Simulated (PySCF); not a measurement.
# Solver options tried on SbI (triplet)

Aim: find out which solver settings change the answer for SbI (triplet).

Computed with PySCF 2.14.0. Level: each script names its method and basis.

7 further runs of the same task are left out: 3 for a known fault of the program, 4 that didn't finish.

**1. Where the work starts**

SbI (triplet): 2 atoms, charge 0, spin multiplicity 3.

Bond lengths: Sb1–I2 2.675 Å.

**2. The run that the others are compared with**

File input.py:

```python
from pyscf import gto, scf, mp

mol = gto.M(
    atom='Sb 0 0 0; I 0 0 2.675',
    basis='lanl2dz',
    ecp={'Sb': 'lanl2dz', 'I': 'lanl2dz'},
    charge=0,
    spin=2,
    verbose=4,
)
mf = scf.UHF(mol)
mf.kernel()
mp.MP2(mf).kernel()
mf.dip_moment()
print('orbital energies (hartree):', [e[max(0, n-3):n+3].round(4) for e, n in zip(mf.mo_energy, mol.nelec)])
```

On the command line:

```
$ OMP_NUM_THREADS=1 python input.py
```

The log of this run is left out.

Base result: E(SCF) = -16.427424 Eh, 10 cycles, E(MP2) − E(SCF) = -0.03222 Eh, ⟨S²⟩ = 2.018, μ = 2.86 D (of the SCF density).

The bond length is a typed value, not an optimised one. The triplet is typed in the script; nothing here shows that it is the ground state.

**3. Smearing width 0.005 hartree**

Edit 1 changes smearing width: none → 0.005 hartree; step after the SCF: mp2 → none.

input.py: that of step 2 with these lines changed.

```diff
@@ -1,2 +1,2 @@
-from pyscf import gto, scf, mp
+from pyscf import gto, scf
 
@@ -11,4 +11,4 @@
 mf = scf.UHF(mol)
+mf = scf.addons.smearing_(mf, sigma=0.005, method='fermi')
 mf.kernel()
-mp.MP2(mf).kernel()
 mf.dip_moment()
```

On the command line:

```
$ OMP_NUM_THREADS=1 python input.py
```

Output:

```text
PySCF version 2.14.0

[INPUT] verbose = 4
[INPUT] num. atoms = 2
[INPUT] num. electrons = 12
[INPUT] charge = 0
[INPUT] spin (= nelec alpha-beta = 2S) = 2
[INPUT] symmetry False subgroup None
[INPUT] Mole.unit = angstrom
[INPUT] Symbol           X                Y                Z      unit          X                Y                Z       unit  Magmom
[INPUT]  1 Sb     0.000000000000   0.000000000000   0.000000000000 AA    0.000000000000   0.000000000000   0.000000000000 Bohr   0.0
[INPUT]  2 I      0.000000000000   0.000000000000   2.675000000000 AA    0.000000000000   0.000000000000   5.055017383212 Bohr   0.0

nuclear repulsion = 6.92381397465421
number of shells = 8
number of NR pGTOs = 24
number of NR cGTOs = 16
basis = lanl2dz
ecp = {'Sb': 'lanl2dz', 'I': 'lanl2dz'}

******** <class 'pyscf.scf.smearing.SmearingUHF'> ********
method = SmearingUHF
initial guess = minao
damping factor = 0
level_shift factor = 0
DIIS = <class 'pyscf.scf.diis.CDIIS'>
diis_start_cycle = 1
diis_space = 8
diis_damp = 0
SCF conv_tol = 1e-09
SCF conv_tol_grad = None
SCF max_cycles = 50
direct_scf = True
direct_scf_tol = 1e-13
number electrons alpha = 7  beta = 5
Set gradient conv threshold to 3.16228e-05
init E= -7.21131508839399
    sigma = 0.005  Optimized mu = 0.0163846953681  entropy = 2.77258872792
    Total E(T) = -16.2312215647274  Free energy = -16.245084508367  E0 = -16.2381530365472
cycle= 1 E= -16.2312215647274  delta_E= -9.02  |g|= 0.361  |ddm|= 3.06
    sigma = 0.005  Optimized mu = -0.197087065834  entropy = 2.77258872224
    Total E(T) = -16.2545296004023  Free energy = -16.2683925440135  E0 = -16.2614610722079
cycle= 2 E= -16.2545296004023  delta_E= -0.0233  |g|= 0.113  |ddm|= 0.283
    sigma = 0.005  Optimized mu = -0.160798967248  entropy = 2.77258872224
    Total E(T) = -16.2561485099302  Free energy = -16.2700114535414  E0 = -16.2630799817358
cycle= 3 E= -16.2561485099302  delta_E= -0.00162  |g|= 0.0615  |ddm|= 0.0941
    sigma = 0.005  Optimized mu = -0.168958015155  entropy = 2.77258872224
    Total E(T) = -16.256832848488  Free energy = -16.2706957920992  E0 = -16.2637643202936
cycle= 4 E= -16.256832848488  delta_E= -0.000684  |g|= 0.00179  |ddm|= 0.033
    sigma = 0.005  Optimized mu = -0.169513362621  entropy = 2.77258872224
    Total E(T) = -16.2568338627965  Free energy = -16.2706968064077  E0 = -16.2637653346021
cycle= 5 E= -16.2568338627965  delta_E= -1.01e-06  |g|= 0.000302  |ddm|= 0.00128
    sigma = 0.005  Optimized mu = -0.16950625657  entropy = 2.77258872224
    Total E(T) = -16.2568339812363  Free energy = -16.2706969248475  E0 = -16.2637654530419
cycle= 6 E= -16.2568339812363  delta_E= -1.18e-07  |g|= 6.34e-05  |ddm|= 0.000548
    sigma = 0.005  Optimized mu = -0.169506528207  entropy = 2.77258872224
    Total E(T) = -16.2568339937303  Free energy = -16.2706969373415  E0 = -16.2637654655359
cycle= 7 E= -16.2568339937303  delta_E= -1.25e-08  |g|= 3.54e-06  |ddm|= 0.000264
    sigma = 0.005  Optimized mu = -0.169505415638  entropy = 2.77258872223
    Total E(T) = -16.256833993754  Free energy = -16.2706969373651  E0 = -16.2637654655595
cycle= 8 E= -16.256833993754  delta_E= -2.37e-11  |g|= 3.04e-07  |ddm|= 1.32e-05
    sigma = 0.005  Optimized mu = -0.16950554464  entropy = 2.77258872094
    Total E(T) = -16.2568339938244  Free energy = -16.2706969374291  E0 = -16.2637654656267
Extra cycle  E= -16.2568339938244  delta_E= -7.04e-11  |g|= 1e-06  |ddm|= 1.57e-05
converged SCF energy = -16.2568339938244  <S^2> = -1.7763568e-15  2S+1 = 1
Dipole moment(X, Y, Z, Debye):  0.00000, -0.00000, -2.02389
orbital energies (hartree): [array([-0.3974, -0.1695, -0.1695,  0.0295,  0.3992,  0.4158]), array([-0.4062, -0.3974, -0.3974, -0.1695, -0.1695,  0.0295])]
```

Run time: 0.69 s. Hardware: 1 thread of Arm Neoverse V1, shared host.

This run: E(SCF) = -16.256834 Eh, 8 cycles, ⟨S²⟩ = 0.000, μ = 2.02 D.

Smearing with one chemical potential does not keep the typed spin. The energy is that at the smeared occupations, without the entropy term. Smearing with one chemical potential need not keep the typed spin, and ⟨S²⟩ has no meaning at fractional occupations. Both spins end with the same levels: the smearing has lost the typed open shell.

**4. Second-order solver on**

Edit 2 changes second-order solver: off → on.

input.py: that of step 2 with these lines changed.

```diff
@@ -11,2 +11,3 @@
 mf = scf.UHF(mol)
+mf = mf.newton()
 mf.kernel()
```

On the command line:

```
$ OMP_NUM_THREADS=1 python input.py
```

Output:

```text
PySCF version 2.14.0

[INPUT] verbose = 4
[INPUT] num. atoms = 2
[INPUT] num. electrons = 12
[INPUT] charge = 0
[INPUT] spin (= nelec alpha-beta = 2S) = 2
[INPUT] symmetry False subgroup None
[INPUT] Mole.unit = angstrom
[INPUT] Symbol           X                Y                Z      unit          X                Y                Z       unit  Magmom
[INPUT]  1 Sb     0.000000000000   0.000000000000   0.000000000000 AA    0.000000000000   0.000000000000   0.000000000000 Bohr   0.0
[INPUT]  2 I      0.000000000000   0.000000000000   2.675000000000 AA    0.000000000000   0.000000000000   5.055017383212 Bohr   0.0

nuclear repulsion = 6.92381397465421
number of shells = 8
number of NR pGTOs = 24
number of NR cGTOs = 16
basis = lanl2dz
ecp = {'Sb': 'lanl2dz', 'I': 'lanl2dz'}

******** <class 'pyscf.soscf.newton_ah.SecondOrderUHF'> ********
method = SecondOrderUHF
initial guess = minao
damping factor = 0
level_shift factor = 0
DIIS = <class 'pyscf.scf.diis.CDIIS'>
diis_start_cycle = 1
diis_space = 8
diis_damp = 0
SCF conv_tol = 1e-09
SCF conv_tol_grad = None
SCF max_cycles = 50
direct_scf = True
direct_scf_tol = 1e-13
number electrons alpha = 7  beta = 5
******** <class 'pyscf.scf.uhf.UHF'> Newton solver flags ********
SCF tol = 1e-09
conv_tol_grad = None
max. SCF cycles = 50
direct_scf = True
direct_scf_tol = 1e-13
max_cycle_inner = 12
max_stepsize = 0.05
ah_start_tol = 1e+09
ah_level_shift = 0
ah_conv_tol = 1e-12
ah_lindep = 1e-14
ah_start_cycle = 1
ah_max_cycle = 40
ah_grad_trust_region = 2.5
kf_interval = 4
kf_trust_region = 5
canonicalization = True
Set conv_tol_grad to 3.16228e-05
[... the frontier-level lines of each cycle are left out ...]

Initial guess E= -16.3875800524759  |g|= 0.337416
macro= 0  E= -16.4274188319291  delta_E= -0.0398388  |g|= 0.00423854  4 KF 13 JK
macro= 1  E= -16.4274241988591  delta_E= -5.36693e-06  |g|= 0.000167962  2 KF 8 JK
macro= 2  E= -16.4274241988591  delta_E= -1.42109e-14  |g|= 8.07062e-06  1 KF 2 JK
Canonicalize SCF orbitals
macro X = 3  E=-16.4274241988591  |g|= 8.07062e-06  total 8 KF 27 JK
converged SCF energy = -16.4274241988591  <S^2> = 2.0182449  2S+1 = 3.0121387

******** <class 'pyscf.mp.ump2.UMP2'> ********
nocc = (np.int64(7), np.int64(5)), nmo = (16, 16)
E(UMP2) = -16.4596422060304  E_corr = -0.0322180071712687
E(SCS-UMP2) = -16.4608903043043  E_corr = -0.0334661054451864
E_corr(same-spin) = -0.0059948113388492
E_corr(oppo-spin) = -0.0262231958324195
Dipole moment(X, Y, Z, Debye):  0.00000,  0.00000, -2.86492
orbital energies (hartree): [array([-0.4044, -0.3263, -0.3263,  0.0193,  0.3893,  0.3893]), array([-0.3836, -0.3776, -0.3776,  0.0032,  0.0032,  0.0539])]
```

Run time: 0.79 s. Hardware: 1 thread of Arm Neoverse V1, shared host.

Outcome: E(SCF) = -16.427424 Eh (no change), 3 macro-iterations, E(MP2) − E(SCF) = -0.03222 Eh, ⟨S²⟩ = 2.018, μ = 2.86 D (of the SCF density).

**5. Level shift 0.3 hartree**

Edit 3 changes level shift: none → 0.3 hartree.

input.py: that of step 2 with these lines changed.

```diff
@@ -11,2 +11,3 @@
 mf = scf.UHF(mol)
+mf.level_shift = 0.3
 mf.kernel()
```

On the command line:

```
$ OMP_NUM_THREADS=1 python input.py
```

Output:

```text
PySCF version 2.14.0

[INPUT] verbose = 4
[INPUT] num. atoms = 2
[INPUT] num. electrons = 12
[INPUT] charge = 0
[INPUT] spin (= nelec alpha-beta = 2S) = 2
[INPUT] symmetry False subgroup None
[INPUT] Mole.unit = angstrom
[INPUT] Symbol           X                Y                Z      unit          X                Y                Z       unit  Magmom
[INPUT]  1 Sb     0.000000000000   0.000000000000   0.000000000000 AA    0.000000000000   0.000000000000   0.000000000000 Bohr   0.0
[INPUT]  2 I      0.000000000000   0.000000000000   2.675000000000 AA    0.000000000000   0.000000000000   5.055017383212 Bohr   0.0

nuclear repulsion = 6.92381397465421
number of shells = 8
number of NR pGTOs = 24
number of NR cGTOs = 16
basis = lanl2dz
ecp = {'Sb': 'lanl2dz', 'I': 'lanl2dz'}

******** <class 'pyscf.scf.uhf.UHF'> ********
method = UHF
initial guess = minao
damping factor = 0
level_shift factor = 0.3
DIIS = <class 'pyscf.scf.diis.CDIIS'>
diis_start_cycle = 1
diis_space = 8
diis_damp = 0
SCF conv_tol = 1e-09
SCF conv_tol_grad = None
SCF max_cycles = 50
direct_scf = True
direct_scf_tol = 1e-13
number electrons alpha = 7  beta = 5
Set gradient conv threshold to 3.16228e-05
init E= -7.21131508839399
[... the frontier-level lines of each cycle are left out ...]

cycle= 1 E= -16.3421259576596  delta_E= -9.13  |g|= 0.574  |ddm|= 2.88
cycle= 2 E= -16.4241469927503  delta_E= -0.082  |g|= 0.0552  |ddm|= 0.383
cycle= 3 E= -16.4266157000628  delta_E= -0.00247  |g|= 0.0159  |ddm|= 0.0755
cycle= 4 E= -16.4270695749843  delta_E= -0.000454  |g|= 0.00797  |ddm|= 0.0351
cycle= 5 E= -16.4272532083041  delta_E= -0.000184  |g|= 0.00438  |ddm|= 0.0217
cycle= 6 E= -16.4273393773513  delta_E= -8.62e-05  |g|= 0.00284  |ddm|= 0.0144
cycle= 7 E= -16.4273907388132  delta_E= -5.14e-05  |g|= 0.00181  |ddm|= 0.014
cycle= 8 E= -16.4274148499776  delta_E= -2.41e-05  |g|= 0.00106  |ddm|= 0.0121
cycle= 9 E= -16.4274220479716  delta_E= -7.2e-06  |g|= 0.000588  |ddm|= 0.00734
cycle= 10 E= -16.4274237672822  delta_E= -1.72e-06  |g|= 0.000286  |ddm|= 0.00376
cycle= 11 E= -16.4274241254408  delta_E= -3.58e-07  |g|= 0.000124  |ddm|= 0.00179
cycle= 12 E= -16.4274241866025  delta_E= -6.12e-08  |g|= 5.31e-05  |ddm|= 0.000748
cycle= 13 E= -16.4274241967656  delta_E= -1.02e-08  |g|= 2.27e-05  |ddm|= 0.000296
cycle= 14 E= -16.4274241984802  delta_E= -1.71e-09  |g|= 9.77e-06  |ddm|= 0.00011
cycle= 15 E= -16.427424198811  delta_E= -3.31e-10  |g|= 4.24e-06  |ddm|= 4.2e-05
Extra cycle  E= -16.4274241988687  delta_E= -5.77e-11  |g|= 2.04e-06  |ddm|= 1.29e-05
converged SCF energy = -16.4274241988687  <S^2> = 2.0182434  2S+1 = 3.0121377

******** <class 'pyscf.mp.ump2.UMP2'> ********
nocc = (np.int64(7), np.int64(5)), nmo = (16, 16)
E(UMP2) = -16.45964243992  E_corr = -0.032218241051295
E(SCS-UMP2) = -16.4608905052842  E_corr = -0.0334663064155231
E_corr(same-spin) = -0.00599490328388169
E_corr(oppo-spin) = -0.0262233377674133
Dipole moment(X, Y, Z, Debye):  0.00000, -0.00000, -2.86494
orbital energies (hartree): [array([-0.4044, -0.3263, -0.3263,  0.0193,  0.3893,  0.3893]), array([-0.3836, -0.3776, -0.3776,  0.0032,  0.0032,  0.0539])]
```

Wall time 0.8 s (1 thread of Arm Neoverse V1, shared host).

This run: E(SCF) = -16.427424 Eh (no change), 15 cycles, E(MP2) − E(SCF) = -0.03222 Eh, ⟨S²⟩ = 2.018, μ = 2.86 D (of the SCF density).

**6. Smearing width 0.2 hartree**

Edit 4 changes smearing width: none → 0.2 hartree; step after the SCF: mp2 → none.

input.py: that of step 2 with these lines changed.

```diff
@@ -1,2 +1,2 @@
-from pyscf import gto, scf, mp
+from pyscf import gto, scf
 
@@ -11,4 +11,4 @@
 mf = scf.UHF(mol)
+mf = scf.addons.smearing_(mf, sigma=0.2, method='fermi')
 mf.kernel()
-mp.MP2(mf).kernel()
 mf.dip_moment()
```

On the command line:

```
$ OMP_NUM_THREADS=1 python input.py
```

Output:

```text
PySCF version 2.14.0

[INPUT] verbose = 4
[INPUT] num. atoms = 2
[INPUT] num. electrons = 12
[INPUT] charge = 0
[INPUT] spin (= nelec alpha-beta = 2S) = 2
[INPUT] symmetry False subgroup None
[INPUT] Mole.unit = angstrom
[INPUT] Symbol           X                Y                Z      unit          X                Y                Z       unit  Magmom
[INPUT]  1 Sb     0.000000000000   0.000000000000   0.000000000000 AA    0.000000000000   0.000000000000   0.000000000000 Bohr   0.0
[INPUT]  2 I      0.000000000000   0.000000000000   2.675000000000 AA    0.000000000000   0.000000000000   5.055017383212 Bohr   0.0

nuclear repulsion = 6.92381397465421
number of shells = 8
number of NR pGTOs = 24
number of NR cGTOs = 16
basis = lanl2dz
ecp = {'Sb': 'lanl2dz', 'I': 'lanl2dz'}

******** <class 'pyscf.scf.smearing.SmearingUHF'> ********
method = SmearingUHF
initial guess = minao
damping factor = 0
level_shift factor = 0
DIIS = <class 'pyscf.scf.diis.CDIIS'>
diis_start_cycle = 1
diis_space = 8
diis_damp = 0
SCF conv_tol = 1e-09
SCF conv_tol_grad = None
SCF max_cycles = 50
direct_scf = True
direct_scf_tol = 1e-13
number electrons alpha = 7  beta = 5
Set gradient conv threshold to 3.16228e-05
init E= -7.21131508839399
    sigma = 0.2  Optimized mu = 0.0557351339184  entropy = 11.7635025661
    Total E(T) = -14.9878614579952  Free energy = -17.3405619712074  E0 = -16.1642117146013
cycle= 1 E= -14.9878614579952  delta_E= -7.78  |g|= 0.447  |ddm|= 3.27
    sigma = 0.2  Optimized mu = -0.172790384824  entropy = 10.092178029
    Total E(T) = -15.3771247278682  Free energy = -17.3955603336605  E0 = -16.3863425307643
cycle= 2 E= -15.3771247278682  delta_E= -0.389  |g|= 0.307  |ddm|= 0.806
    sigma = 0.2  Optimized mu = -0.139883712529  entropy = 10.5206169501
    Total E(T) = -15.3039765258621  Free energy = -17.4080999158723  E0 = -16.3560382208672
cycle= 3 E= -15.3039765258621  delta_E= 0.0731  |g|= 0.216  |ddm|= 0.337
    sigma = 0.2  Optimized mu = -0.140165346338  entropy = 10.3176713436
    Total E(T) = -15.36172717771  Free energy = -17.4252614464247  E0 = -16.3934943120673
cycle= 4 E= -15.36172717771  delta_E= -0.0578  |g|= 0.0224  |ddm|= 0.149
    sigma = 0.2  Optimized mu = -0.14293914774  entropy = 10.3189461016
    Total E(T) = -15.3616374738337  Free energy = -17.4254266941481  E0 = -16.3935320839909
cycle= 5 E= -15.3616374738337  delta_E= 8.97e-05  |g|= 0.00141  |ddm|= 0.0143
    sigma = 0.2  Optimized mu = -0.142798492013  entropy = 10.3183197719
    Total E(T) = -15.3617634990569  Free energy = -17.425427453437  E0 = -16.3935954762469
cycle= 6 E= -15.3617634990569  delta_E= -0.000126  |g|= 7.01e-05  |ddm|= 0.00121
    sigma = 0.2  Optimized mu = -0.142810569053  entropy = 10.3184396729
    Total E(T) = -15.361739520772  Free energy = -17.4254274553585  E0 = -16.3935834880652
cycle= 7 E= -15.361739520772  delta_E= 2.4e-05  |g|= 7.47e-06  |ddm|= 6.95e-05
    sigma = 0.2  Optimized mu = -0.14280910951  entropy = 10.318432612
    Total E(T) = -15.3617409329798  Free energy = -17.4254274553822  E0 = -16.393584194181
cycle= 8 E= -15.3617409329798  delta_E= -1.41e-06  |g|= 1.23e-06  |ddm|= 5.84e-06
    sigma = 0.2  Optimized mu = -0.142809165906  entropy = 10.3184329755
    Total E(T) = -15.3617408602782  Free energy = -17.4254274553829  E0 = -16.3935841578305
cycle= 9 E= -15.3617408602782  delta_E= 7.27e-08  |g|= 9.57e-08  |ddm|= 1.07e-06
    sigma = 0.2  Optimized mu = -0.142809161351  entropy = 10.3184329847
    Total E(T) = -15.3617408584448  Free energy = -17.4254274553829  E0 = -16.3935841569139
cycle= 10 E= -15.3617408584448  delta_E= 1.83e-09  |g|= 3.38e-08  |ddm|= 4.51e-08
    sigma = 0.2  Optimized mu = -0.142809161523  entropy = 10.3184330017
    Total E(T) = -15.3617408550497  Free energy = -17.4254274553829  E0 = -16.3935841552163
cycle= 11 E= -15.3617408550497  delta_E= 3.4e-09  |g|= 1.57e-08  |ddm|= 1.6e-08
    sigma = 0.2  Optimized mu = -0.142809160789  entropy = 10.318433007
    Total E(T) = -15.3617408539803  Free energy = -17.4254274553829  E0 = -16.3935841546816
cycle= 12 E= -15.3617408539803  delta_E= 1.07e-09  |g|= 2.24e-08  |ddm|= 6.82e-09
    sigma = 0.2  Optimized mu = -0.142809162841  entropy = 10.3184330258
    Total E(T) = -15.3617408502208  Free energy = -17.4254274553829  E0 = -16.3935841528018
cycle= 13 E= -15.3617408502208  delta_E= 3.76e-09  |g|= 2.22e-09  |ddm|= 1.94e-08
    sigma = 0.2  Optimized mu = -0.142809163186  entropy = 10.3184330254
    Total E(T) = -15.3617408502941  Free energy = -17.4254274553829  E0 = -16.3935841528385
cycle= 14 E= -15.3617408502941  delta_E= -7.33e-11  |g|= 5.11e-09  |ddm|= 3.61e-09
    sigma = 0.2  Optimized mu = -0.142809162601  entropy = 10.3184330264
    Total E(T) = -15.3617408501031  Free energy = -17.4254274553829  E0 = -16.393584152743
Extra cycle  E= -15.3617408501031  delta_E= 1.91e-10  |g|= 3.93e-09  |ddm|= 7.3e-09
converged SCF energy = -15.3617408501031  <S^2> = -1.7763568e-15  2S+1 = 1
Dipole moment(X, Y, Z, Debye):  0.00000, -0.00000,  3.21158
orbital energies (hartree): [array([-0.3999, -0.1574, -0.1574, -0.054 ,  0.3979,  0.4122]), array([-0.4079, -0.4079, -0.3999, -0.1574, -0.1574, -0.054 ])]
```

It took 0.7 s on 1 thread of Arm Neoverse V1, shared host.

The smearing width (0.2 hartree) was meant as a poor choice, so the numbers below may not describe SbI (triplet) as the base run means it. This run: E(SCF) = -15.361741 Eh, 14 cycles, ⟨S²⟩ = 0.000, μ = 3.21 D (reversed against the base).

Smearing with one chemical potential does not keep the typed spin. The energy is that at the smeared occupations, without the entropy term. Smearing with one chemical potential need not keep the typed spin, and ⟨S²⟩ has no meaning at fractional occupations. Both spins end with the same levels: the smearing has lost the typed open shell.

**7. Side by side**

| run | E(SCF) (hartree) | from base (eV) | cycles | gap, α spin (eV) | SCF dipole (D) | after the SCF |
| --- | --- | --- | --- | --- | --- | --- |
| base | -16.427424 | 0 | 10 | 9.40 | 2.86 | MP2 correlation -0.877 eV |
| smearing width 0.005 hartree | -16.256834 | not comparable | 8 | n/a | 2.02 | n/a |
| second-order solver on | -16.427424 | 0.0000 | 3 macro | 9.40 | 2.86 | MP2 correlation -0.877 eV |
| level shift 0.3 hartree | -16.427424 | 0.0000 | 15 | 9.40 | 2.86 | MP2 correlation -0.877 eV |
| smearing width 0.2 hartree (poor choice) | -15.361741 | not comparable | 14 | n/a | 3.21 | n/a |

Wall time on 1 thread of Arm Neoverse V1, shared host, start-up included: base 0.84 s; smearing width 0.005 hartree 0.69 s; second-order solver on 0.79 s; level shift 0.3 hartree 0.8 s; smearing width 0.2 hartree (poor choice) 0.7 s.

Distance from each run's final energy (log10 hartree) by cycle:

| run | cycle 1 | cycle 2 | cycle 3 | cycle 5 | cycle 8 | cycle 12 |
| --- | --- | --- | --- | --- | --- | --- |
| base | -1.4 | -2.5 | -3.1 | -4.0 | -7.3 | done |
| smearing width 0.005 hartree | -1.6 | -2.6 | -3.2 | -6.9 | -10.2 | done |
| second-order solver on | -5.3 | < -11 | < -11 | done | done | done |
| level shift 0.3 hartree | -1.1 | -2.5 | -3.1 | -3.8 | -5.0 | -7.9 |
| smearing width 0.2 hartree (poor choice) | -0.4 | -1.8 | -1.2 | -4.0 | -7.1 | -8.4 |

What this shows: The SCF energy stays the same, to the digits that matter, with second-order solver on or level shift 0.3 hartree. The base needs 10 cycles and the run with level shift 0.3 hartree needs 15. Rows marked «poor choice» come from settings spoiled on purpose.
